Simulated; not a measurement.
# NiF2: a series of runs

Program: an electronic-structure code. Level of theory: DFT PBE+U, scalar-relativistic, plane waves, PAW. These are calculated values, not measurements.

**1. The starting structure**

It takes space group Pnnm (No. 58, orthorhombic). Conventional cell: a = 4.585 Å, b = 4.676 Å, c = 3.080 Å, α = 90.00°, β = 90.00°, γ = 90.00°. Ni (site symmetry 2/m) is surrounded by 6 F at 1.99 to 2.01 Å. Around F (site symmetry m) lie 3 Ni at 1.99 to 2.01 Å.

As a file:

```cif
data_structure
_symmetry_space_group_name_H-M 'P 1'
_symmetry_Int_Tables_number 1
_cell_length_a 4.5849
_cell_length_b 4.6763
_cell_length_c 3.0795
_cell_angle_alpha 90.000
_cell_angle_beta 90.000
_cell_angle_gamma 90.000
_cell_volume 66.03
loop_
_atom_site_label
_atom_site_type_symbol
_atom_site_fract_x
_atom_site_fract_y
_atom_site_fract_z
_atom_site_occupancy
Ni1 Ni 0.00000 0.00000 0.00000 1
Ni2 Ni 0.50000 0.50000 0.50000 1
F1 F 0.28789 0.31917 0.00000 1
F2 F 0.21211 0.81917 0.50000 1
F3 F 0.71211 0.68083 0.00000 1
F4 F 0.78789 0.18083 0.50000 1
```

**2. Relax cell and atoms**

The input, input.yaml:

```yaml
crystal:
  lattice:
    - [4.58494077, 0.0, 0.0]
    - [0.0, 4.67632614, 0.0]
    - [0.0, 0.0, 3.0795428]
  atoms:
    - { symbol: Ni, position: [0.0, 0.0, 0.0], spin: 1.93 }
    - { symbol: Ni, position: [0.5, 0.5, 0.5], spin: 1.93 }
    - { symbol: F, position: [0.28789257, 0.31916763, 0.0] }
    - { symbol: F, position: [0.21210743, 0.81916763, 0.5] }
    - { symbol: F, position: [0.71210743, 0.68083237, 0.0] }
    - { symbol: F, position: [0.78789257, 0.18083237, 0.5] }
basis:
  ecutwfc: 420
kpoints:
  mp_grid: { grid: [4, 4, 6] }
hamiltonian:
  xc: pbe
  hubbard: { sites: [{ species: Ni, l: d, u_eff: 6.2 }] }
scf:
  occupations: { method: gaussian, width: 0.1 }
output:
  forces: true
  stress: true
  eigenvalues: true
  populations: true
magnetization:
  spin_polarized: true
relax:
  adjacent_minimum: "off"
  f_tol: 0.05
  max_steps: 80
  cell: { stress_tol: 0.5 }
```

What time and memory should one allow on 1 thread of an Arm CPU, shared host?

About 2.2 min, with a peak of 0.62 GiB.
